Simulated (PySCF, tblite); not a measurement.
# C₅H₈BNO₃: geometry, infrared bands and NMR shifts

Wanted: the infrared bands and NMR shifts of C₅H₈BNO₃ (`NC(=O)CC#CCB(O)O`), by calculation.

The runs use tblite 0.8.0 and PySCF 2.14.0, with density-fitted response routines of our own; the level of theory stands in each step. All values are computed, except where a source is named. Atoms are numbered from 0 throughout.

### 1 The molecule as given

18 atoms, charge 0, multiplicity 1; geometry from: force field or distance geometry start.

Bonds of the start (Å): N0–C1 1.46, C1–O2 1.26, C1–C3 1.49, C3–C4 1.48, C4–C5 1.21, C5–C6 1.46, C6–B7 1.56, B7–O8 1.48, B7–O9 1.46, N0–H10 1.03, N0–H11 1.05, C3–H12 1.10, C3–H13 1.10, C6–H14 1.11, C6–H15 1.14, O8–H16 1.02, O9–H17 0.98.

### 2 Geometry optimisation with GFN2-xTB

The job: settings as JSON, then the geometry in Å.

```
{"job": {"kind": "relax", "xc": "GFN2-xTB", "basis": "xTB"}, "charge": 0, "multiplicity": 1}
N      4.018700    -0.351400     0.088900
C      2.876500     0.504600    -0.211700
O      2.712700     1.605300     0.388700
C      1.940600    -0.005800    -1.245900
C      0.580200    -0.028300    -0.661900
C     -0.538400    -0.050600    -0.197300
C     -1.876200    -0.061900     0.396400
B     -3.011400    -0.104500    -0.674200
O     -3.825600    -1.330800    -0.800900
O     -3.715600     1.147900    -0.959200
H      4.993500    -0.056500    -0.065300
H      3.757600    -1.295700     0.470800
H      2.222300    -1.014300    -1.593600
H      1.884600     0.652300    -2.124700
H     -1.964200     0.834600     1.053400
H     -2.004800    -0.954300     1.097300
H     -4.500800    -1.222700    -0.045700
H     -3.558500     1.738300    -0.191400
```

On the command line:

```console
$ OMP_NUM_THREADS=1 python probes_run.py task.json out
```

This one command runs all jobs of the session in turn.

Log:

```text
step      E/eV     max force
  0    -845.38402    4.237
  1    -845.97194    4.833
  2    -846.21965    3.424
  3    -846.29405    3.560
  4    -846.45271    0.948
  5    -846.57767    1.064
  6    -846.75556    1.439
  7    -846.92576    1.538
  8    -847.10305    1.396
  9    -847.29232    1.014
 10    -847.37191    1.043
 11    -847.44026    1.158
 12    -847.50288    0.688
 13    -847.62920    1.021
 14    -847.68637    0.850
 15    -847.75813    1.022
 16    -847.82501    0.549
 17    -847.86207    0.495
 18    -847.89114    0.402
 19    -847.90560    0.468
 20    -847.92161    0.373
 21    -847.93242    0.221
 22    -847.94080    0.210
 23    -847.94954    0.209
 24    -847.95834    0.280
 25    -847.96735    0.282
 26    -847.97574    0.260
 27    -847.98181    0.148
 28    -847.98570    0.147
 29    -847.98854    0.143
 30    -847.99187    0.176
 31    -847.99661    0.186
 32    -848.00186    0.183
 33    -848.00639    0.172
 34    -848.01041    0.150
 35    -848.01409    0.157
 36    -848.01802    0.170
 37    -848.02193    0.168
 38    -848.02573    0.164
 39    -848.02914    0.202
 40    -848.03254    0.203
 41    -848.03570    0.162
 42    -848.03852    0.133
 43    -848.04117    0.148
 44    -848.04524    0.164
 45    -848.04937    0.202
 46    -848.05250    0.138
 47    -848.05467    0.156
 48    -848.05691    0.107
 49    -848.05933    0.129
 50    -848.06171    0.132
 51    -848.06339    0.080
 52    -848.06462    0.089
 53    -848.06586    0.102
 54    -848.06734    0.098
 55    -848.06876    0.107
 56    -848.07017    0.095
 57    -848.07157    0.117
 58    -848.07287    0.100
 59    -848.07390    0.092
 60    -848.07462    0.098
 61    -848.07522    0.088
 62    -848.07580    0.077
 63    -848.07645    0.076
 64    -848.07713    0.062
 65    -848.07792    0.071
 66    -848.07913    0.104
 67    -848.08099    0.107
 68    -848.08328    0.116
 69    -848.08553    0.105
 70    -848.08702    0.148
 71    -848.08812    0.154
 72    -848.08934    0.085
 73    -848.09131    0.154
 74    -848.09264    0.170
 75    -848.09451    0.116
 76    -848.09607    0.106
 77    -848.09757    0.113
 78    -848.09960    0.179
 79    -848.10233    0.228
 80    -848.10635    0.165
 81    -848.10902    0.200
 82    -848.11148    0.113
 83    -848.11150    0.527
 84    -848.11432    0.129
 85    -848.11577    0.095
 86    -848.11867    0.122
 87    -848.11986    0.187
 88    -848.12185    0.126
 89    -848.12383    0.137
 90    -848.12604    0.135
 91    -848.12733    0.188
 92    -848.12715    0.382
 93    -848.12981    0.148
 94    -848.13090    0.154
 95    -848.13251    0.135
 96    -848.13475    0.148
 97    -848.13656    0.188
 98    -848.13842    0.281
 99    -848.14096    0.239
100    -848.14265    0.101
101    -848.14459    0.142
102    -848.15111    0.438
103    -848.15586    0.175
104    -848.15987    0.147
105    -848.16173    0.601
106    -848.16506    0.150
107    -848.16641    0.273
108    -848.16914    0.122
109    -848.17251    0.294
110    -848.17525    0.270
111    -848.17869    0.223
112    -848.18055    0.332
113    -848.18376    0.221
114    -848.18556    0.288
115    -848.18797    0.190
116    -848.19071    0.164
117    -848.19271    0.217
118    -848.19518    0.173
119    -848.19797    0.155
120    -848.20073    0.153
121    -848.20201    0.154
122    -848.20352    0.147
123    -848.20632    0.159
124    -848.20881    0.138
125    -848.21017    0.149
126    -848.21086    0.173
127    -848.21187    0.083
128    -848.21262    0.073
129    -848.21348    0.062
130    -848.21396    0.053
131    -848.21448    0.065
132    -848.21497    0.077
133    -848.21569    0.100
134    -848.21643    0.088
135    -848.21687    0.057
136    -848.21710    0.039
137    -848.21732    0.043
138    -848.21753    0.049
139    -848.21774    0.075
140    -848.21794    0.069
141    -848.21816    0.066
142    -848.21839    0.038
143    -848.21859    0.041
144    -848.21875    0.042
145    -848.21892    0.033
146    -848.21914    0.035
147    -848.21933    0.027
148    -848.21946    0.025
149    -848.21958    0.024
150    -848.21970    0.028
151    -848.21982    0.021
152    -848.21994    0.022
153    -848.22005    0.027
154    -848.22017    0.033
155    -848.22031    0.035
156    -848.22043    0.029
157    -848.22053    0.034
158    -848.22065    0.032
159    -848.22081    0.036
160    -848.22109    0.035
161    -848.22132    0.035
162    -848.22152    0.035
163    -848.22172    0.043
164    -848.22204    0.049
165    -848.22256    0.051
166    -848.22331    0.062
167    -848.22414    0.055
168    -848.22323    0.239
169    -848.22494    0.062
170    -848.22514    0.026
171    -848.22534    0.053
172    -848.22542    0.027
173    -848.22550    0.022
174    -848.22556    0.018
175    -848.22562    0.017
176    -848.22567    0.016
177    -848.22571    0.018
178    -848.22574    0.019
179    -848.22576    0.012
180    -848.22579    0.012
181    -848.22581    0.010
```

Relaxation path: (not every step is listed)

| step | energy from step 0 (eV) | largest force (eV/Å) |
| --- | --- | --- |
| 0 | 0.0000 | 4.2369 |
| 1 | -0.5879 | 4.8333 |
| 2 | -0.8356 | 3.4236 |
| 3 | -0.9100 | 3.5600 |
| 4 | -1.0687 | 0.9477 |
| 5 | -1.1937 | 1.0642 |
| 6 | -1.3715 | 1.4385 |
| 7 | -1.5417 | 1.5385 |
| 8 | -1.7190 | 1.3957 |
| 24 | -2.5743 | 0.2804 |
| 40 | -2.6485 | 0.2027 |
| 56 | -2.6861 | 0.0948 |
| 72 | -2.7053 | 0.0848 |
| 88 | -2.7378 | 0.1264 |
| 104 | -2.7758 | 0.1473 |
| 120 | -2.8167 | 0.1533 |
| 136 | -2.8331 | 0.0395 |
| 152 | -2.8359 | 0.0222 |
| 168 | -2.8392 | 0.2392 |
| 176 | -2.8417 | 0.0163 |
| 177 | -2.8417 | 0.0184 |
| 178 | -2.8417 | 0.0188 |
| 179 | -2.8417 | 0.0117 |
| 180 | -2.8418 | 0.0124 |
| 181 | -2.8418 | 0.0098 |

Close pairs (by a distance rule), those that changed most:

| bond | before (Å) | after (Å) | change (Å) |
| --- | --- | --- | --- |
| B7–O8 | 1.477 | 1.346 | -0.131 |
| N0–C1 | 1.459 | 1.348 | -0.110 |
| B7–O9 | 1.465 | 1.356 | -0.109 |
| O8–H16 | 1.019 | 0.958 | -0.061 |
| C1–O2 | 1.264 | 1.210 | -0.055 |
| C6–B7 | 1.561 | 1.612 | +0.051 |
| C6–H15 | 1.142 | 1.093 | -0.049 |
| N0–H11 | 1.052 | 1.006 | -0.046 |

The end geometry stands in the next job.

### 3 Harmonic vibrations with GFN2-xTB

The job: settings as JSON, then the geometry in Å.

```
{"job": {"kind": "ir", "xc": "GFN2-xTB", "basis": "xTB"}, "charge": 0, "multiplicity": 1}
N      2.961703    -0.033762     0.572373
C      3.034076     0.578816    -0.626551
O      4.032005     1.130072    -1.030515
C      1.758642     0.499899    -1.468286
C      0.580494     0.075067    -0.741943
C     -0.358080    -0.295540    -0.089892
C     -1.554287    -0.704104     0.614810
B     -2.905417    -0.249901    -0.138703
O     -4.080535    -0.598987     0.417821
O     -2.908678     0.461275    -1.293072
H      3.760113    -0.013646     1.183865
H      2.098831    -0.442831     0.888412
H      1.961647    -0.197440    -2.287671
H      1.598185     1.486488    -1.912009
H     -1.540664    -0.280372     1.622354
H     -1.548103    -1.790579     0.731499
H     -4.850247    -0.304151    -0.070356
H     -2.048445     0.686013    -1.648551
```

Log:

```text
mode    cm-1     km/mol
  1      -7.5      3.54
  2      18.5      9.37
  3      28.9      2.43
  4      58.6      2.35
  5      99.3      0.59
  6     206.7      3.79
  7     266.1      9.05
  8     293.7      0.49
  9     326.8     19.46
 10     350.6    235.29
 11     369.6     21.79
 12     406.4      0.77
 13     438.9     14.60
 14     483.3      5.39
 15     501.8     16.43
 16     527.8      2.25
 17     581.5     48.44
 18     603.2     22.57
 19     627.4    283.83
 20     737.1      8.35
 21     811.9     89.37
 22     835.9      9.12
 23     879.3      3.73
 24     901.7     31.90
 25     956.2    140.22
 26     964.5    165.99
 27    1034.7     33.06
 28    1104.8      1.50
 29    1135.4      1.34
 30    1179.9     31.16
 31    1220.6     21.62
 32    1235.3    394.90
 33    1275.5    181.03
 34    1296.8     26.96
 35    1317.0    478.62
 36    1415.8     23.70
 37    1433.5      8.78
 38    1440.8    133.74
 39    1769.8    626.65
 40    2397.8      7.11
 41    2939.7     12.34
 42    2954.0     26.10
 43    2966.9     17.56
 44    2972.8     29.87
 45    3458.8     20.39
 46    3533.1     20.11
 47    3610.1     21.97
 48    3613.4     27.23
```

The strongest bands and the atoms that carry them (share of the mass-weighted mode):

| cm⁻¹ | km/mol | atoms |
| --- | --- | --- |
| 351 | 235.3 | H11 58 %, H10 20 %, N0 17 % |
| 627 | 283.8 | H16 77 % |
| 956 | 140.2 | H16 64 %, O8 19 %, O9 13 % |
| 964 | 166.0 | H17 76 %, O8 11 %, O9 10 % |
| 1235 | 394.9 | B7 62 %, O9 17 % |
| 1276 | 181.0 | C1 33 %, C3 20 %, H10 14 % |
| 1317 | 478.6 | B7 56 %, O8 13 % |
| 1770 | 626.6 | C1 64 %, O2 32 % |

### 4 Shielding tensors: PBE0/pcSseg-1

The job, as its differences from that of step 3:

```diff
@@ -1,2 +1,2 @@
-{"job": {"kind": "ir", "xc": "GFN2-xTB", "basis": "xTB"}, "charge": 0, "multiplicity": 1}
+{"job": {"kind": "nmr", "xc": "PBE0", "basis": "pcSseg-1"}, "charge": 0, "multiplicity": 1}
 N      2.961703    -0.033762     0.572373
```

Method: GIAO PBE0/pcSseg-1 NMR shielding, non-relativistic, gas phase.

Log:

```text
coarse grid: 15800 points
cycle   1  E = -499.7393349982  dE =  1.758e+00  |g| = 1.182e+00  |ddm| = 4.215e+00
cycle   2  E = -499.2010568554  dE =  5.383e-01  |g| = 2.057e+00  |ddm| = 3.374e+00
cycle   3  E = -499.9752456051  dE = -7.742e-01  |g| = 3.775e-01  |ddm| = 2.664e+00
cycle   4  E = -500.0020371569  dE = -2.679e-02  |g| = 9.673e-02  |ddm| = 3.915e-01
cycle   5  E = -500.0033946166  dE = -1.357e-03  |g| = 3.763e-02  |ddm| = 8.957e-02
cycle   6  E = -500.0036761254  dE = -2.815e-04  |g| = 1.631e-02  |ddm| = 4.397e-02
cycle   7  E = -500.0037367352  dE = -6.061e-05  |g| = 4.007e-03  |ddm| = 1.429e-02
cycle   8  E = -500.0037402978  dE = -3.563e-06  |g| = 6.811e-04  |ddm| = 4.163e-03
final grid: 154840 points
cycle   9  E = -500.0892238760  dE = -3.534e-05  |g| = 1.389e-02  |ddm| = 4.142e-02
cycle  10  E = -500.0891395798  dE =  8.430e-05  |g| = 2.542e-02  |ddm| = 3.265e-02
cycle  11  E = -500.0892597349  dE = -1.202e-04  |g| = 2.738e-03  |ddm| = 2.274e-02
cycle  12  E = -500.0892611918  dE = -1.457e-06  |g| = 4.217e-04  |ddm| = 2.477e-03
cycle  13  E = -500.0892612139  dE = -2.207e-08  |g| = 2.388e-04  |ddm| = 4.837e-04
cycle  14  E = -500.0892612249  dE = -1.098e-08  |g| = 1.045e-04  |ddm| = 2.457e-04
cycle  15  E = -500.0892612274  dE = -2.499e-09  |g| = 1.681e-05  |ddm| = 8.683e-05
cycle  16  E = -500.0892612274  dE = -5.878e-11  |g| = 4.222e-06  |ddm| = 1.819e-05
converged SCF energy = -500.0892612274

GIAO shielding tensors (ppm)
atom      isotropic    diamagn.    paramagn.     s11        s22        s33       span
  0 N      150.399     325.423    -175.024     51.889    168.808    230.499    178.611
  1 C       19.606     245.463    -225.857    -74.293     35.064     98.048    172.341
  2 O      -77.069     392.199    -469.268   -369.723   -199.879    338.396    708.118
  3 C      158.810     254.445     -95.635    137.181    157.573    181.677     44.496
  4 C      104.381     268.089    -163.708     15.026     24.852    273.265    258.240
  5 C       94.507     268.217    -173.710      4.755     19.192    259.574    254.819
  6 C      180.693     259.620     -78.928    168.221    175.596    198.261     30.040
  7 B       72.748     193.658    -120.910     60.822     63.163     94.259     33.437
  8 O      222.678     380.503    -157.826    119.733    262.571    285.729    165.996
  9 O      206.971     389.402    -182.431     80.999    250.246    289.666    208.667
 10 H       27.101      29.519      -2.418     22.856     23.461     34.985     12.129
 11 H       25.098      35.754     -10.655     17.618     27.187     30.489     12.870
 12 H       28.592      29.264      -0.672     24.001     28.108     33.666      9.665
 13 H       28.727      30.833      -2.107     23.384     28.903     33.894     10.510
 14 H       29.810      32.518      -2.709     24.034     29.347     36.049     12.015
 15 H       29.783      31.160      -1.377     24.043     29.172     36.136     12.093
 16 H       27.436      27.414       0.022     21.404     22.914     37.990     16.585
 17 H       26.187      34.731      -8.544     18.439     25.496     34.626     16.187
```

Run time: 81 s. Hardware: 1 thread of Arm Neoverse N1, shared host; peak memory 0.93 GiB.

The references, computed at this level on geometries of the same kind, shield at (ppm): 1H TMS 31.72, 13C TMS 186.9, 15N NH3 267.7, 17O H2O 336.1, 11B BF3·OEt2 100.1. Their shielding less the atom's gives the shift. The references are single molecules in the gas phase, so shifts against H2O, NH3, PH3, H3PO4 or CFCl3 are not on the usual liquid scales and can be off by tens of ppm. Atoms listed in one row are averaged.

| atoms | environment | σ (ppm) | δ (ppm) | δ scaled to CDCl3 |
| --- | --- | --- | --- | --- |
| C1 | amide carbonyl carbon | 19.6 | 167.3 | 161.4 |
| C5 | alkyne carbon | 94.5 | 92.4 | 88.3 |
| C4 | alkyne carbon | 104.4 | 82.5 | 78.6 |
| C3 | sp3 CH2 α to a carbonyl | 158.8 | 28.1 | 25.5 |
| C6 | propargylic sp3 CH2 bonded to B | 180.7 | 6.2 | 4.2 |
| H11 | hydrogen on an amide-type nitrogen | 25.10 | 6.62 | – |
| H16, H17 | hydrogen on an oxygen bonded to B | 26.81 | 4.91 | – |
| H10 | hydrogen on an amide-type nitrogen | 27.10 | 4.62 | – |
| H12, H13 | hydrogen on an sp3 CH2 α to a carbonyl | 28.66 | 3.06 | 2.99 |
| H14, H15 | hydrogen on a propargylic sp3 CH2 bonded to B | 29.80 | 1.92 | 1.92 |
| N0 | amide-type nitrogen | 150.4 | 117.3 | – |
| O2 | amide-type carbonyl oxygen | -77.1 | 413.1 | – |
| O8, O9 | oxygen bonded to B, H | 214.8 | 121.3 | – |
| B7 | boron bonded to C, 2 O | 72.7 | 27.3 | – |

The scaled column applies a straight-line fit of computed shieldings to shifts measured in CDCl3 (root-mean-square error 0.16 ppm for H, 1.9 ppm for C).

The run also stored atomic charges by several schemes (e):

| atoms | Mulliken | IAO | Hirshfeld | ESP fit |
| --- | --- | --- | --- | --- |
| N0 | -0.40 | -0.50 | -0.17 | -0.97 |
| C1 | 0.39 | 0.45 | 0.18 | 0.90 |
| O2 | -0.43 | -0.50 | -0.31 | -0.61 |
| C3 | -0.20 | -0.33 | -0.06 | -0.61 |
| C4 | -0.21 | -0.11 | -0.06 | 0.04 |
| C5 | -0.15 | -0.06 | -0.05 | -0.21 |
| C6 | -0.39 | -0.46 | -0.13 | -0.41 |
| B7 | 0.57 | 0.54 | 0.26 | 0.80 |
| O8, O9 | -0.40 | -0.55 | -0.26 | -0.76 |

Mayer bond orders: N0–C1 1.24, C1–O2 1.93, C1–C3 0.96, C3–C4 1.12, C4–C5 2.53, C5–C6 1.18, C6–B7 0.87, B7–O8 1.26, B7–O9 1.27.

Orbitals, density, ELF and potential are computed afterwards from the orbital file.

Frontier orbitals at PBE0/pcSseg-1, with the share of their density that lies nearest to each atom:

| orbital | energy (eV) | lies on |
| --- | --- | --- |
| HOMO | -7.18 | O2 52 %; C5 12 %; C4 10 % |
| LUMO | 0.74 | C1 28 %; O2 14 %; H12 10 % |

ELF in a plane through or near 14 of the atoms.

Ten even steps from ' ' (0.00) to '@' (0.99):
```
                                                        
                                                        
                                                        
                  ..--..              ....              
                  ++@@##        ++==::++++..            
          ::==    ##@@%%        %%@@##%%%%--            
        ..**##::  **@@%%..::::  %%@@++**%%::            
        --%%%%++::++::++++****  --##++++**  ..--        
        ++%%==##++@@==%%--**%%++  ..##**::::@@@@++      
        **%%##++**##++##..####**::==..@@++##@@@@++      
        ==##======++  --##%%::++##%%++::%%++%%##..      
        ....  ++%%**::  **%%==%%====@@--##++%%--        
            ++%%--==@@==..++++++++++==  --%%%%::        
          --@@@@####@@##  ....::%%%%--  ..++++..        
          --@@@@++--%%**      ::####::    ....          
            ##%%::  ::..        ----                    
              ..                                        
                                                        
                                                        
                                                        
```
The map spans 14.9 Å across and 9.0 Å up, centred on the molecule. Atoms in the plane (x, y in Å): N0 (-2.9, -1.1), C1 (-3.1, 0.2), O2 (-4.2, 0.7), C3 (-1.9, 1.1), C4 (-0.6, 0.4), C5 (0.4, -0.3), C6 (1.7, -0.9), B7 (2.9, 0.1), O8 (4.2, -0.4), O9 (2.8, 1.4), H10 (-3.6, -1.8), H11 (-1.9, -1.5), H16 (4.9, 0.2), H17 (1.8, 1.7).

log10 of the density (e/Å³) in the same plane.

Ten even steps from ' ' (-4.0) to '@' (1.6):
```
                                                        
                                                        
                ....::....          ....                
            ....::--==--::......::--------::            
        ..::::----==++==--::::::==++++++==--..          
        ::========++****==------++**####++==::          
      ::==++++++++**##**++======**##%%%%**==--::        
    ..--++**##******####****++==++##%%%%**====--::      
    ..--++##%%##############****++**####******++--..    
    ..--++######@@##****######******##@@######**==::    
      ::==++**######++**####%%############@@##**==::    
      ..--==++**####**++****##########**##@@##++--..    
        ::--++##@@%%##++==++++**####**++++****==::      
        ..==**########++======++****++====++==--..      
        ..--++******++==------==++++==--------::        
          ::==++======--::::::--====--::::....          
          ..::----::::..  ....::----::..                
              ....              ....                    
                                                        
                                                        
```
The map spans 14.9 Å across and 9.0 Å up, centred on the molecule. Atoms in the plane (x, y in Å): N0 (-2.9, -1.1), C1 (-3.1, 0.2), O2 (-4.2, 0.7), C3 (-1.9, 1.1), C4 (-0.6, 0.4), C5 (0.4, -0.3), C6 (1.7, -0.9), B7 (2.9, 0.1), O8 (4.2, -0.4), O9 (2.8, 1.4), H10 (-3.6, -1.8), H11 (-1.9, -1.5), H16 (4.9, 0.2), H17 (1.8, 1.7).

On the surface of density 0.002 e/bohr³ the electrostatic potential runs from -1.98 V near O2 to 2.16 V near H16.

### 5 Summary of results

```
                                                               quantity                             value
                              strongest single infrared mode (GFN2-xTB)             1770 cm⁻¹, 627 km/mol
                                           zero-point energy (GFN2-xTB)                     82.3 kcal/mol
                                 13C shifts against TMS (PBE0/pcSseg-1)  167.3, 92.4, 82.5, 28.1, 6.2 ppm
 1H shifts against TMS (PBE0/pcSseg-1, means over atoms taken as alike)  6.62, 4.91, 4.62, 3.06, 1.92 ppm
                                 15N shifts against NH3 (PBE0/pcSseg-1)                         117.3 ppm
17O shifts against H2O (PBE0/pcSseg-1, means over atoms taken as alike)                  413.1, 121.3 ppm
                            11B shifts against BF3·OEt2 (PBE0/pcSseg-1)                          27.3 ppm
                                  surface potential, least and greatest                -1.98 V and 2.16 V
```

Over 181 steps the energy fell by 2.842 eV; of the close pairs, B7–O8 changed most, 1.477 to 1.346 Å. The lowest mode is slightly imaginary (8i cm⁻¹), a soft motion within the noise of the Hessian, so the minimum is not strictly shown. The strongest single mode, at 1770 cm⁻¹, moves mainly C1 and O2. GFN2-xTB is a fitted tight-binding method: band positions and strengths are rough. Its intensities can rank the bands wrongly. At PBE0/pcSseg-1: The largest span, 708 ppm, is at O2, where the paramagnetic term is -469 ppm.
